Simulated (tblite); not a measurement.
# FeSO3 (SMILES [O]=[Fe](=[O])(=[O])=[S]): GFN2-xTB

Aim: the vertical singlet–triplet gap of FeSO3 at GFN2-xTB, from 2 runs. 

The calculation is run with tblite 0.8.0.

8 further runs of the same task are left out: 8 set aside as unsound or not needed.

## Step 1: The molecule

FeSO3: 5 atoms, total charge 0, spin state singlet. SMILES: `[O]=[Fe](=[O])(=[O])=[S]`. The shape comes from GFN2-xTB, which is rough for such elements, and wasn't checked as a minimum.

Bond lengths: Fe1–O2 1.482 Å, Fe1–O3 1.482 Å, Fe1–O4 1.482 Å, Fe1–S5 1.939 Å. Angles: O2–Fe1–O3 111.1°, O2–Fe1–O4 111.1°, O2–Fe1–S5 107.8°, O3–Fe1–O4 111.1°, O3–Fe1–S5 107.8°, O4–Fe1–S5 107.8°.

## Step 2: Energy and forces at GFN2-xTB

Contents of input.xyz:

```xyz
5
FeO3S
Fe     0.055180     0.094550     0.039410
O      0.043870     0.039280     1.520530
O      1.440900     0.063980    -0.485550
O     -0.677390     1.283920    -0.456220
S     -0.862560    -1.481730    -0.618160
```

Contents of job.py:

```python
import json
import numpy as np
from tblite.interface import Calculator
from tblite.interface import symbols_to_numbers

symbols = list(map(str, np.loadtxt("input.xyz", skiprows=2, usecols=0, dtype=str, ndmin=1)))
numbers = np.array(symbols_to_numbers(symbols))
positions = np.loadtxt("input.xyz", skiprows=2, usecols=(1, 2, 3), ndmin=2) / 0.52917721

tb = Calculator("GFN2-xTB", numbers, positions, charge=0, uhf=0)
tb.set("verbosity", 0)
tb.set("accuracy", 0.1)
tb.add("spin-polarization", 1.0)
result = tb.singlepoint()

print(f"E(total): {result.get('energy') * 627.5095:.8f} kcal/mol")
eps = np.atleast_2d(result.get("orbital-energies")) * 27.211386
occ = np.atleast_2d(result.get("orbital-occupations"))
filled = occ.sum(axis=0) if eps.shape[0] == 1 else occ[0]
homo = np.nonzero(filled > 0.5)[0].max()
print(f"HOMO {eps[0, homo]:.4f} eV")
if homo + 1 < eps.shape[1]:
    print(f"LUMO {eps[0, homo + 1]:.4f} eV, gap {eps[0, homo + 1] - eps[0, homo]:.4f} eV")
mu = result.get("dipole") * 2.541746
print(f"|mu|: {np.linalg.norm(mu):.4f} D, components " + " ".join(f"{c:.4f}" for c in mu))
q = result.get("charges")
g = result.get("gradient")
print("atom     charge      dE/dx        dE/dy        dE/dz   (Eh/bohr)")
for i, s in enumerate(symbols):
    print(f"{s:<2}{i + 1:<3} {q[i]:9.4f} {g[i, 0]:12.7f} {g[i, 1]:12.7f} {g[i, 2]:12.7f}")
print(f"gradient norm {np.linalg.norm(g):.6f} Eh/bohr")
out = {k: np.asarray(result.get(k)).tolist() for k in ("energy", "gradient", "charges", "dipole", "orbital-energies", "orbital-occupations")}
out.update(symbols=symbols, positions=(positions * 0.529177210903).tolist())
json.dump(out, open("results.json", "w"))
```

Started as:

```sh
$ python job.py
```

Log:

```text
E(total): -11639.44693908 kcal/mol
HOMO -12.4614 eV
LUMO -10.4135 eV, gap 2.0479 eV
|mu|: 0.0337 D, components 0.0169 0.0270 0.0110
atom     charge      dE/dx        dE/dy        dE/dz   (Eh/bohr)
Fe1      1.7490   -0.0000190   -0.0002189   -0.0001229
O 2     -0.5123    0.0000088    0.0000185   -0.0000345
O 3     -0.5123   -0.0000654    0.0000758    0.0000627
O 4     -0.5123    0.0000382   -0.0000128    0.0000192
S 5     -0.2120    0.0000374    0.0001374    0.0000756
gradient norm 0.000327 Eh/bohr
```

It took 0.37 s on 1 thread of Intel Xeon at 2.50GHz (Skylake/Cascade Lake), shared host.

## Step 3: The triplet at the same level

Contents of xtb_job.py:

```python
import json
import numpy as np
from tblite.interface import Calculator

symbols = ["Fe", "O", "O", "O", "S"]
numbers = np.array([26, 8, 8, 8, 16])
positions = np.array([  # bohr
    [0.104275, 0.178674, 0.074474],
    [0.082902, 0.074228, 2.873385],
    [2.722906, 0.120905, -0.917557],
    [-1.280082, 2.426257, -0.862131],
    [-1.630002, -2.800064, -1.168153],
])

tb = Calculator("GFN2-xTB", numbers, positions, charge=0, uhf=2)
tb.set("verbosity", 0)
tb.set("accuracy", 0.1)
tb.add("spin-polarization", 1.0)
wfn = tb.singlepoint()

print(f"E(total): {wfn.get('energy') * 627.5095:.8f} kcal/mol")
eps = np.atleast_2d(wfn.get("orbital-energies")) * 27.211386
occ = np.atleast_2d(wfn.get("orbital-occupations"))
filled = occ.sum(axis=0) if eps.shape[0] == 1 else occ[0]
homo = np.nonzero(filled > 0.5)[0].max()
print(f"HOMO {eps[0, homo]:.4f} eV")
if homo + 1 < eps.shape[1]:
    print(f"LUMO {eps[0, homo + 1]:.4f} eV, gap {eps[0, homo + 1] - eps[0, homo]:.4f} eV")
mu = wfn.get("dipole") * 2.541746
print(f"Dipole moment: {np.linalg.norm(mu):.4f} D, components " + " ".join(f"{c:.4f}" for c in mu))
q = wfn.get("charges")
g = wfn.get("gradient")
print("atom     charge      dE/dx        dE/dy        dE/dz   (Eh/bohr)")
for i, s in enumerate(symbols):
    print(f"{s:<2}{i + 1:<3} {q[i]:9.4f} {g[i, 0]:12.7f} {g[i, 1]:12.7f} {g[i, 2]:12.7f}")
print(f"gradient norm {np.linalg.norm(g):.6f} Eh/bohr")
out = {k: np.asarray(wfn.get(k)).tolist() for k in ("energy", "gradient", "charges", "dipole", "orbital-energies", "orbital-occupations")}
out.update(symbols=symbols, positions=(positions * 0.529177210903).tolist())
json.dump(out, open("results.json", "w"))
```

Started as:

```sh
$ python xtb_job.py
```

Log:

```text
E(total): -11594.51177200 kcal/mol
HOMO -10.3756 eV
LUMO -10.3754 eV, gap 0.0002 eV
Dipole moment: 1.4741 D, components -0.6960 -1.1991 -0.5006
atom     charge      dE/dx        dE/dy        dE/dz   (Eh/bohr)
Fe1      1.6611   -0.0301234   -0.0515294   -0.0215133
O 2     -0.5298    0.0053094    0.0097831   -0.0261316
O 3     -0.5298   -0.0227415    0.0093175    0.0141763
O 4     -0.5298    0.0198060   -0.0152408    0.0135778
S 5     -0.0716    0.0277495    0.0476695    0.0198908
gradient norm 0.099419 Eh/bohr
```

Run time: 0.27 s. Hardware: 1 thread of Intel Xeon at 2.50GHz (Skylake/Cascade Lake), shared host.

## Step 4: Summary of results

At GFN2-xTB:

| quantity | value |
| --- | --- |
| singlet: total energy | -18.54864 Eh |
| singlet: dipole moment | 0.03 D |
| singlet: HOMO energy | -12.46 eV |
| singlet: LUMO energy | -10.41 eV |
| singlet: HOMO–LUMO gap | 2.05 eV |
| singlet: largest force on an atom | 0.013 eV/Å |
| triplet: total energy | -18.47703 Eh |
| triplet: dipole moment | 1.47 D |
| triplet: HOMO energy (as the program lists it) | -10.38 eV |
| triplet: LUMO energy (as the program lists it) | -10.38 eV |
| triplet: largest force on an atom | 3.263 eV/Å |
| vertical energy of the triplet above the singlet | 1.949 eV |

**Reading.** At this shape the triplet lies 1.95 eV (45 kcal/mol) above the singlet. Mulliken charges (singlet) run from -0.51 on O3 to +1.75 on Fe1. Mulliken charges (triplet) run from -0.53 on O4 to +1.66 on Fe1.
